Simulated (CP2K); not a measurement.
# C2H5BO (SMILES BC1CO1) at GFN2-xTB

Aim: the vertical ionisation energy of C2H5BO at GFN2-xTB, from 2 runs. 

The results are computed with CP2K 2026.2.

4 further runs of the same task are left out: 1 that didn't finish, 3 set aside as unsound or not needed.

## Step 1: The structure to begin with

The species is C2H5BO (9 atoms), meant as a singlet with charge 0. SMILES: `BC1CO1`. The coordinates come from a GFN2-xTB relaxation.

Bond lengths: B1–C2 1.550 Å, C2–C3 1.488 Å, C2–O4 1.421 Å, C3–O4 1.376 Å, B1–H5 1.166 Å, B1–H6 1.167 Å, C2–H7 1.091 Å, C3–H8 1.085 Å, C3–H9 1.086 Å. Some angles: B1–C2–C3 119.7°, B1–C2–O4 119.6°, C3–C2–O4 56.4°, C2–C3–O4 59.3°, C2–O4–C3 64.2°, B1–C2–H7 120.0°, C3–C2–H7 113.3°, O4–C2–H7 111.9°, C2–B1–H5 119.6°, C2–B1–H6 119.0°.

## Step 2: Energy and gradient at GFN2-xTB

gas.inp reads:

```
&FORCE_EVAL
  METHOD QUICKSTEP
  &DFT
    CHARGE 0
    MULTIPLICITY 1
    &QS
      METHOD XTB
      EPS_DEFAULT 1.0E-10
      &XTB
        GFN_TYPE TBLITE
        &TBLITE
          METHOD GFN2
        &END TBLITE
        CHECK_ATOMIC_CHARGES F
      &END XTB
    &END QS
    &POISSON
      PERIODIC NONE
      POISSON_SOLVER ANALYTIC
    &END POISSON
    &SCF
      SCF_GUESS ATOMIC
      EPS_SCF 1.0E-07
      MAX_SCF 150
      ADDED_MOS 8
      &DIAGONALIZATION
        ALGORITHM STANDARD
      &END DIAGONALIZATION
      &MIXING
        METHOD DIRECT_P_MIXING
        ALPHA 0.4
      &END MIXING
    &END SCF
    &PRINT
      &MOMENTS
        PERIODIC F
        REFERENCE COM
        MAX_MOMENT 1
      &END MOMENTS
      &MO ON
        ENERGIES T
        OCCUPATION_NUMBERS T
        NDIGITS 6
        &EACH
          QS_SCF 0
        &END EACH
        ADD_LAST NUMERIC
      &END MO
      &HIRSHFELD OFF
      &END HIRSHFELD
    &END PRINT
  &END DFT
  &SUBSYS
    &CELL
      ABC [angstrom] 11 11.5 10.8
      PERIODIC NONE
    &END CELL
    &COORD
      B      4.893475     6.313020     4.520860
      C      6.056095     5.469310     5.103780
      C      5.755985     4.300620     5.973810
      O      6.218535     4.119510     4.690910
      H      3.987485     5.775880     4.020380
      H      4.936435     7.475280     4.612590
      H      7.012515     5.942480     5.331150
      H      4.722515     4.024720     6.156850
      H      6.446385     4.071000     6.779620
    &END COORD
  &END SUBSYS
  &PRINT
    &FORCES ON
    &END FORCES
  &END PRINT
&END FORCE_EVAL

&GLOBAL
  PROJECT gas
  RUN_TYPE ENERGY_FORCE
  PRINT_LEVEL MEDIUM
&END GLOBAL
```

On the command line:

```sh
$ OMP_NUM_THREADS=1 cp2k.psmp -i gas.inp > gas.out 2>&1
```

The program printed:

```text
CP2K| version string:                                       CP2K version 2026.2
[...]
 GLOBAL| Method name                                                        CP2K
[...]
 GLOBAL| Run type                                                   ENERGY_FORCE
[...]
                             - Atoms:                                          9
[...]
                             - Spherical basis functions:                     21
[...]
 Number of electrons:                                                         22
[...]
  *** SCF run converged in    19 steps ***
[...]
  Fermi energy:                                                -0.31071570335344
[...]
 TB_DIPOLE| Moment [Debye]         -0.64018324       1.16930277       1.40651411
 TB_DIPOLE| Derivative [a.u.]       0.00000000       0.00000000       0.00000000
[...]
 ENERGY| Total FORCE_EVAL ( QS ) energy [hartree]            -12.079678157996529
 FORCES| Atomic forces [hartree/bohr]
 FORCES|   Atom     x               y               z               |f|
 FORCES|      1 -4.13708345E-05 -5.44765905E-05  1.61878133E-05   7.02943110E-05
 FORCES|      2  7.74412844E-05  5.91847149E-05 -6.04162807E-05   1.14673929E-04
 FORCES|      3 -5.96491777E-05 -4.07253813E-05  1.73676843E-05   7.42847059E-05
 FORCES|      4 -1.40552714E-05  4.53059030E-05  6.80933928E-06   4.79222558E-05
 FORCES|      5  3.73227593E-05  1.96899598E-05  6.55802111E-05   7.79836327E-05
 FORCES|      6 -2.35150432E-06 -1.42522003E-05 -3.52941679E-05   3.81357191E-05
 FORCES|      7  4.90210235E-06  3.19462815E-06 -6.00672156E-06   8.38552088E-06
 FORCES|      8  5.85299535E-06 -6.65844489E-06 -3.41803268E-05   3.53112897E-05
 FORCES|      9 -8.09235357E-06 -1.12625889E-05  2.99524490E-05   3.30072916E-05
 FORCES| Sum     2.47130333E-17 -2.97105277E-17  4.46623532E-17
 FORCES| Total atomic force                                       5.90607760E-17
[...]
```

It took 0.24 s on 1 thread of Arm Neoverse V2, shared host.

## Step 3: The doublet cation

job.inp reads:

```
&GLOBAL
  PROJECT_NAME job
  RUN_TYPE ENERGY_FORCE
  PRINT_LEVEL MEDIUM
&END GLOBAL

&FORCE_EVAL
  METHOD QS
  &DFT
    CHARGE 1
    MULTIPLICITY 2
    UKS T
    &QS
      METHOD XTB
      EPS_DEFAULT 1.0E-10
      &XTB
        GFN_TYPE TBLITE
        &TBLITE
          METHOD GFN2
        &END TBLITE
        CHECK_ATOMIC_CHARGES F
      &END XTB
    &END QS
    &POISSON
      PERIODIC NONE
      POISSON_SOLVER ANALYTIC
    &END POISSON
    &SCF
      SCF_GUESS ATOMIC
      EPS_SCF 1.0E-07
      MAX_SCF 150
      ADDED_MOS 4
      &DIAGONALIZATION
        ALGORITHM STANDARD
      &END DIAGONALIZATION
      &MIXING
        METHOD DIRECT_P_MIXING
        ALPHA 0.4
      &END MIXING
      &SMEAR ON
        METHOD FERMI_DIRAC
        ELECTRONIC_TEMPERATURE [K] 300
      &END SMEAR
    &END SCF
    &PRINT
      &MOMENTS
        PERIODIC F
        REFERENCE COM
        MAX_MOMENT 1
      &END MOMENTS
      &MO ON
        ENERGIES T
        OCCUPATION_NUMBERS T
        NDIGITS 6
        &EACH
          QS_SCF 0
        &END EACH
        ADD_LAST NUMERIC
      &END MO
      &HIRSHFELD OFF
      &END HIRSHFELD
    &END PRINT
  &END DFT
  &SUBSYS
    &CELL
      ABC [angstrom] 11 11.5 10.8
      PERIODIC NONE
    &END CELL
    &COORD
      B      4.893475     6.313020     4.520860
      C      6.056095     5.469310     5.103780
      C      5.755985     4.300620     5.973810
      O      6.218535     4.119510     4.690910
      H      3.987485     5.775880     4.020380
      H      4.936435     7.475280     4.612590
      H      7.012515     5.942480     5.331150
      H      4.722515     4.024720     6.156850
      H      6.446385     4.071000     6.779620
    &END COORD
  &END SUBSYS
  &PRINT
    &FORCES ON
    &END FORCES
  &END PRINT
&END FORCE_EVAL
```

On the command line:

```sh
$ OMP_NUM_THREADS=1 cp2k.psmp job.inp > job.out
```

The program printed:

```text
CP2K| version string:                                       CP2K version 2026.2
[...]
 GLOBAL| Method name                                                        CP2K
[...]
 GLOBAL| Run type                                                   ENERGY_FORCE
[...]
                             - Atoms:                                          9
[...]
                             - Spherical basis functions:                     21
[...]
 Number of electrons:                                                         11
[...]
  *** SCF run converged in    33 steps ***
[...]
  Fermi energy:                                                -0.66524011346463
[...]
 TB_DIPOLE| Moment [Debye]         -1.42837367       2.43049174       1.28697017
 TB_DIPOLE| Derivative [a.u.]       0.00000000       0.00000000       0.00000000
[...]
 ENERGY| Total FORCE_EVAL ( QS ) energy [hartree]            -11.540125944922238
 FORCES| Atomic forces [hartree/bohr]
 FORCES|   Atom     x               y               z               |f|
 FORCES|      1  7.00834805E-03  1.59248675E-02  2.34880049E-03   1.75566287E-02
 FORCES|      2 -2.59726261E-03 -3.05226679E-02 -1.66792947E-02   3.48794767E-02
 FORCES|      3 -2.56422556E-03 -8.77038018E-03  1.10411775E-03   9.20401528E-03
 FORCES|      4  2.18864579E-03  2.78038851E-02  1.85639014E-02   3.35032033E-02
 FORCES|      5 -1.95702376E-03 -4.01295068E-03 -5.24411252E-05   4.46502690E-03
 FORCES|      6 -2.42235066E-03  4.61942464E-04 -9.02140826E-04   2.62583922E-03
 FORCES|      7  2.78093028E-03  6.82284704E-03 -7.26423128E-03   1.03466841E-02
 FORCES|      8 -2.63920204E-03 -3.13648064E-03  5.60874627E-04   4.13732747E-03
 FORCES|      9  2.02140513E-04 -4.57106273E-03  2.32041364E-03   5.13028213E-03
 FORCES| Sum    -1.22813001E-16 -1.04950770E-16  4.29344060E-17
 FORCES| Total atomic force                                       1.67155798E-16
[...]
```

Run time: 0.28 s. Hardware: 1 thread of Arm Neoverse V2, shared host.

## Step 4: What came out

Level: GFN2-xTB.

```
                                                 quantity         value
                             singlet C2H5BO: total energy  -12.07968 Eh
singlet C2H5BO: dipole moment (from atomic charges alone)        1.94 D
                              singlet C2H5BO: HOMO energy     -11.18 eV
                              singlet C2H5BO: LUMO energy      -7.56 eV
                            singlet C2H5BO: HOMO–LUMO gap       3.62 eV
                 singlet C2H5BO: largest force on an atom    0.006 eV/Å
                             doublet cation: total energy  -11.54013 Eh
       doublet cation: HOMO energy (highest over α and β)     -18.17 eV
        doublet cation: LUMO energy (lowest over α and β)     -18.04 eV
                 doublet cation: largest force on an atom    1.794 eV/Å
       vertical ionisation energy (to the doublet cation)     14.682 eV
```

Removing an electron at fixed nuclei costs 14.68 eV (339 kcal/mol). xTB total energies overstate such differences by several eV unless an empirical shift is taken off; none is applied here. The dipole (singlet C2H5BO) comes from point charges on the atoms alone, without atomic dipoles, so it is partial.
